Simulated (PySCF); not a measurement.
# C₅H₁₀N₂: runs on many settings

Which settings matter for C₅H₁₀N₂ (`C/C=N/C/C=N/C`)?

Programs: PySCF 2.14.0, with density-fitted response routines of our own. Each step states its level of theory. These are calculated values for one molecule, in the gas phase or a continuum, unless marked as measured. Atoms are numbered from 0 throughout.

## 1. The molecule as given

17 atoms, charge 0, multiplicity 1; geometry from: GFN2-xTB.

Bonds of the start (Å): C0–C1 1.49, C1–N2 1.25, N2–C3 1.44, C3–C4 1.50, C4–N5 1.25, N5–C6 1.43, C0–H7 1.09, C0–H8 1.09, C0–H9 1.09, C1–H10 1.10, C3–H11 1.10, C3–H12 1.10, C4–H13 1.10, C6–H14 1.09, C6–H15 1.10, C6–H16 1.09.

## 2. TDDFT and polarisability: OLYP/IGLO-II

The job: settings as JSON, then the geometry in Å.

```
{"job": {"kind": "uv", "xc": "OLYP", "basis": "IGLO-II", "nstates": 6, "ntriplets": 5, "tda": false, "grid": 1, "scf": {"guess": "huckel"}}, "charge": 0, "multiplicity": 1}
C      3.106159     0.868194     0.628200
C      1.795916     0.242153     0.943640
N      0.716905     0.844198     0.731762
C     -0.536348     0.210294     1.028393
C     -1.326580     0.081371    -0.235749
N     -1.886863    -0.996729    -0.541429
C     -2.637816    -1.107019    -1.752095
H      3.718247     0.919964     1.527606
H      3.638021     0.257750    -0.100651
H      2.957538     1.866666     0.228113
H      1.836584    -0.771365     1.373988
H     -0.430489    -0.778550     1.500355
H     -1.082886     0.879261     1.704443
H     -1.355277     0.985066    -0.860898
H     -3.662493    -1.377132    -1.494022
H     -2.641409    -0.187371    -2.353439
H     -2.216208    -1.924720    -2.338128
```

Method: TDDFT OLYP/IGLO-II, vertical, gas phase, core orbitals frozen in the response.

Launch:

```sh
> OMP_NUM_THREADS=1 python probes_run.py task.json out
```

This one command runs all jobs of the session in turn.

The program printed:

```text
final grid: 60864 points
cycle   1  E = -297.1373547114  dE =  5.141e+00  |g| = 6.210e+00  |ddm| = 6.656e+00
cycle   2  E = -268.3044333147  dE =  2.883e+01  |g| = 8.049e+00  |ddm| = 5.292e+01
cycle   3  E = -261.3323230792  dE =  6.972e+00  |g| = 6.601e+00  |ddm| = 5.783e+01
cycle   4  E = -300.8649206627  dE = -3.953e+01  |g| = 4.044e+00  |ddm| = 2.472e+01
cycle   5  E = -305.5859465269  dE = -4.721e+00  |g| = 1.211e+00  |ddm| = 3.905e+00
cycle   6  E = -305.4679519784  dE =  1.180e-01  |g| = 1.362e+00  |ddm| = 2.232e+00
cycle   7  E = -305.9417270707  dE = -4.738e-01  |g| = 3.196e-01  |ddm| = 1.264e+00
cycle   8  E = -305.9422704330  dE = -5.434e-04  |g| = 3.334e-01  |ddm| = 5.003e-01
cycle   9  E = -305.9666142693  dE = -2.434e-02  |g| = 6.265e-02  |ddm| = 2.576e-01
cycle  10  E = -305.9672955163  dE = -6.812e-04  |g| = 3.386e-02  |ddm| = 8.205e-02
cycle  11  E = -305.9675595606  dE = -2.640e-04  |g| = 5.108e-03  |ddm| = 3.074e-02
cycle  12  E = -305.9675649813  dE = -5.421e-06  |g| = 2.074e-03  |ddm| = 6.018e-03
cycle  13  E = -305.9675658822  dE = -9.009e-07  |g| = 7.710e-04  |ddm| = 2.776e-03
cycle  14  E = -305.9675660328  dE = -1.505e-07  |g| = 1.115e-04  |ddm| = 9.111e-04
cycle  15  E = -305.9675660351  dE = -2.326e-09  |g| = 6.365e-05  |ddm| = 2.225e-04
cycle  16  E = -305.9675660360  dE = -9.422e-10  |g| = 1.597e-05  |ddm| = 7.828e-05
converged SCF energy = -305.9675660360

Static polarisability (au): isotropic 78.767, principal 61.471 68.450 106.379

Singlet excitations
state   eV       nm        f      main configurations
  1   4.5150    274.6   0.01222   H->L 0.96
  2   4.7552    260.7   0.00387   H-1->L 0.84, H->L+1 0.14
  3   5.1589    240.3   0.00024   H->L+1 0.84, H-1->L 0.13
  4   5.4173    228.9   0.00446   H-1->L+1 0.95
  5   6.1332    202.2   0.01605   H-2->L 0.64, H-2->L+1 0.31
  6   6.3234    196.1   0.01877   H-3->L 0.59, H-3->L+1 0.32

Triplet excitations (Tamm-Dancoff, eV): 4.0802 4.3343 4.7187 4.9912 5.0826
```

Wall time 29 s (1 thread of Arm Neoverse V2, shared host); peak memory 0.68 GiB.

The orbitals next to the gap, with their largest atomic shares:

```csv
orbital,eV,atoms
HOMO−3,-7.06,"N2 37 %, C1 27 %, C4 7 %"
HOMO−2,-6.93,"N5 35 %, C4 29 %, C6 7 %"
HOMO−1,-5.69,"N2 50 %, N5 16 %, H10 6 %"
HOMO,-5.39,"N5 50 %, N2 18 %, H13 5 %"
LUMO,-1.04,"C1 26 %, C4 21 %, N2 19 %"
LUMO+1,-0.50,"C4 26 %, N2 21 %, C1 21 %"
LUMO+2,1.04,"H7 27 %, H8 27 %, H10 15 %"
```

With each of the 6 states as a Gaussian band of 0.4 eV half-width at 1/e, the curve within the window shown has maxima at 271 nm (ε 620), 199 nm (ε 1,300) L/(mol cm). Beyond the last state computed it falls off for lack of states. The curve at chosen wavelengths:

nm, ε (L/mol/cm) and a bar:
```
      187        578 ############
      192       1032 #######################
      197       1315 ##############################
      202       1262 #############################
      208        889 ####################
      213        566 ############
      218        360 #######
      223        267 #####
      228        234 ####
      233        220 ####
      239        221 ####
      244        248 #####
      249        309 ######
      254        395 ########
      259        490 ##########
      264        568 ############
      270        614 #############
      275        602 #############
      280        550 ############
      285        471 ##########
      290        379 ########
      295        289 ######
      301        196 ###
      306        134 ##
      311         89 #
      316         57
```

Further results of this job:

| property | computed |
| --- | --- |
| dipole moment (D) | 0.67 |
| polarisability (Å³) | 11.67 |
| HOMO–LUMO gap (eV) | 4.35 |
| −ε(HOMO) (eV) | 5.39 |

## 3. Nuclear shieldings: LC-wPBE/ANO-RCC-VDZP

Same as in step 2 but for these lines:

```diff
@@ -1,2 +1,2 @@
-{"job": {"kind": "uv", "xc": "OLYP", "basis": "IGLO-II", "nstates": 6, "ntriplets": 5, "tda": false, "grid": 1, "scf": {"guess": "huckel"}}, "charge": 0, "multiplicity": 1}
+{"job": {"kind": "nmr", "xc": "LC-wPBE", "basis": "ANO-RCC-VDZP", "pop": false, "scf": {"conv": 1e-06, "aux": "def2-universal-jkfit"}}, "charge": 0, "multiplicity": 1}
 C      3.106159     0.868194     0.628200
```

Level: GIAO LC-wPBE/ANO-RCC-VDZP NMR shielding, non-relativistic, gas phase.

The program printed:

```text
final grid: 131744 points
cycle   1  E = -305.8410422802  dE =  1.166e+00  |g| = 4.590e-01  |ddm| = 5.635e+00
cycle   2  E = -305.8581251839  dE = -1.708e-02  |g| = 4.610e-01  |ddm| = 8.203e-01
cycle   3  E = -305.8994991546  dE = -4.137e-02  |g| = 4.629e-02  |ddm| = 3.570e-01
cycle   4  E = -305.9002866809  dE = -7.875e-04  |g| = 1.769e-02  |ddm| = 8.233e-02
cycle   5  E = -305.9003853246  dE = -9.864e-05  |g| = 5.427e-03  |ddm| = 3.105e-02
cycle   6  E = -305.9003957421  dE = -1.042e-05  |g| = 2.040e-03  |ddm| = 1.083e-02
cycle   7  E = -305.9003978292  dE = -2.087e-06  |g| = 1.123e-03  |ddm| = 5.001e-03
cycle   8  E = -305.9003981610  dE = -3.318e-07  |g| = 2.863e-04  |ddm| = 1.599e-03
converged SCF energy = -305.9003981610

GIAO shielding tensors (ppm)
atom      isotropic    diamagn.    paramagn.     s11        s22        s33       span
  0 C      170.872     241.694     -70.822    157.484    158.180    196.954     39.470
  1 C       29.593     252.318    -222.725    -66.176     29.285    125.671    191.847
  2 N      -81.128     323.290    -404.418   -389.667   -105.755    252.039    641.707
  3 C      126.572     246.815    -120.243    103.578    126.241    149.897     46.319
  4 C       26.444     254.529    -228.085    -72.790     39.324    112.799    185.590
  5 N      -79.479     319.213    -398.692   -411.915    -99.008    272.486    684.401
  6 C      148.414     240.181     -91.767    122.800    134.531    187.911     65.111
  7 H       30.012      27.303       2.709     27.077     28.061     34.899      7.822
  8 H       30.020      29.881       0.139     27.244     28.119     34.698      7.454
  9 H       29.811      30.117      -0.307     26.593     28.842     33.997      7.404
 10 H       23.869      34.655     -10.786     23.037     23.188     25.383      2.346
 11 H       28.060      34.426      -6.366     25.688     28.496     29.995      4.307
 12 H       27.276      31.154      -3.878     25.282     26.813     29.734      4.453
 13 H       23.702      34.379     -10.677     21.745     24.179     25.182      3.437
 14 H       28.268      27.189       1.079     25.487     26.972     32.343      6.856
 15 H       28.853      30.096      -1.243     26.317     27.857     32.384      6.068
 16 H       28.210      29.504      -1.295     25.437     27.150     32.043      6.606
```

It took 55 s on 1 thread of Arm Neoverse V2, shared host; peak memory 0.71 GiB.

The references, computed at this level on geometries of the same kind, shield at (ppm): 1H TMS 31.82, 13C TMS 194.7, 15N NH3 275.4. Their shielding less the atom's gives the shift. The references are single molecules in the gas phase, so shifts against H2O, NH3, PH3, H3PO4 or CFCl3 are not on the usual liquid scales and can be off by tens of ppm. Atoms listed in one row are averaged.

```
        atoms                              environment  σ (ppm)  δ (ppm)
           C4                               C=N carbon     26.4    168.3
           C1                               C=N carbon     29.6    165.1
           C3                      sp3 CH2 bonded to N    126.6     68.2
           C6                methyl carbon bonded to N    148.4     46.3
           C0                            methyl carbon    170.9     23.9
          H13                 hydrogen on a C=N carbon    23.70     8.12
          H10                 hydrogen on a C=N carbon    23.87     7.95
     H11, H12       hydrogen on an sp3 CH2 bonded to N    27.67     4.16
H14, H15, H16  hydrogen on a methyl carbon bonded to N    28.44     3.38
   H7, H8, H9              hydrogen on a methyl carbon    29.95     1.88
           N2                           imine nitrogen    -81.1    356.5
           N5                           imine nitrogen    -79.5    354.8
```

## 4. Shielding tensors: BHandHLYP/6-311G**

Same as in step 3 but for these lines:

```diff
@@ -1,2 +1,2 @@
-{"job": {"kind": "nmr", "xc": "LC-wPBE", "basis": "ANO-RCC-VDZP", "pop": false, "scf": {"conv": 1e-06, "aux": "def2-universal-jkfit"}}, "charge": 0, "multiplicity": 1}
+{"job": {"kind": "nmr", "xc": "BHandHLYP", "basis": "6-311G**", "pop": false}, "charge": 0, "multiplicity": 1}
 C      3.106159     0.868194     0.628200
```

With the program's defaults for keys left out, this is: GIAO BHandHLYP/6-311G** NMR shielding, non-relativistic, gas phase.

The program printed:

```text
coarse grid: 13760 points
cycle   1  E = -305.8466457352  dE =  1.035e+00  |g| = 4.216e-01  |ddm| = 3.109e+00
cycle   2  E = -305.8541873315  dE = -7.542e-03  |g| = 4.481e-01  |ddm| = 6.962e-01
cycle   3  E = -305.8949558544  dE = -4.077e-02  |g| = 6.675e-02  |ddm| = 3.528e-01
cycle   4  E = -305.8959258659  dE = -9.700e-04  |g| = 2.568e-02  |ddm| = 5.647e-02
cycle   5  E = -305.8960812866  dE = -1.554e-04  |g| = 4.877e-03  |ddm| = 2.222e-02
cycle   6  E = -305.8960880681  dE = -6.781e-06  |g| = 2.328e-03  |ddm| = 6.294e-03
final grid: 131744 points
cycle   7  E = -305.8944972790  dE = -1.322e-05  |g| = 4.010e-03  |ddm| = 1.325e-02
cycle   8  E = -305.8944959999  dE =  1.279e-06  |g| = 4.816e-03  |ddm| = 6.235e-03
cycle   9  E = -305.8945008618  dE = -4.862e-06  |g| = 7.441e-04  |ddm| = 3.433e-03
cycle  10  E = -305.8945009845  dE = -1.227e-07  |g| = 9.909e-05  |ddm| = 5.105e-04
cycle  11  E = -305.8945009877  dE = -3.214e-09  |g| = 3.677e-05  |ddm| = 1.368e-04
cycle  12  E = -305.8945009881  dE = -3.115e-10  |g| = 1.231e-05  |ddm| = 4.388e-05
converged SCF energy = -305.8945009881

GIAO shielding tensors (ppm)
atom      isotropic    diamagn.    paramagn.     s11        s22        s33       span
  0 C      163.845     244.441     -80.595    149.454    150.687    191.395     41.942
  1 C       26.107     255.486    -229.380    -77.603     38.909    117.014    194.616
  2 N     -100.558     327.396    -427.954   -427.344   -116.171    241.841    669.185
  3 C      118.943     246.536    -127.593     96.930    117.313    142.585     45.656
  4 C       24.331     255.937    -231.606    -81.899     50.551    104.341    186.240
  5 N      -99.942     323.193    -423.136   -453.474   -108.840    262.488    715.962
  6 C      140.844     242.947    -102.103    115.149    125.412    181.971     66.822
  7 H       30.369      28.101       2.267     27.601     28.354     35.150      7.549
  8 H       30.375      29.417       0.957     27.724     28.483     34.917      7.193
  9 H       30.087      29.098       0.989     26.711     29.297     34.255      7.543
 10 H       24.290      33.040      -8.750     23.408     23.637     25.826      2.419
 11 H       28.246      33.147      -4.901     25.845     28.739     30.155      4.310
 12 H       27.542      30.945      -3.403     25.373     27.334     29.920      4.548
 13 H       24.136      32.921      -8.784     22.146     24.603     25.660      3.515
 14 H       28.573      27.985       0.588     25.800     27.224     32.693      6.893
 15 H       29.181      29.466      -0.285     27.013     28.023     32.507      5.494
 16 H       28.515      29.272      -0.757     25.758     27.402     32.385      6.626
```

Run time: 18 s. Hardware: 1 thread of Arm Neoverse V2, shared host; peak memory 0.93 GiB.

Key values: δ C4 165.7, C1 163.9, C3 71.1, C6 49.2, H13 8.16, H10 8.01 ppm.

(Part 1 of 2 ends here.)
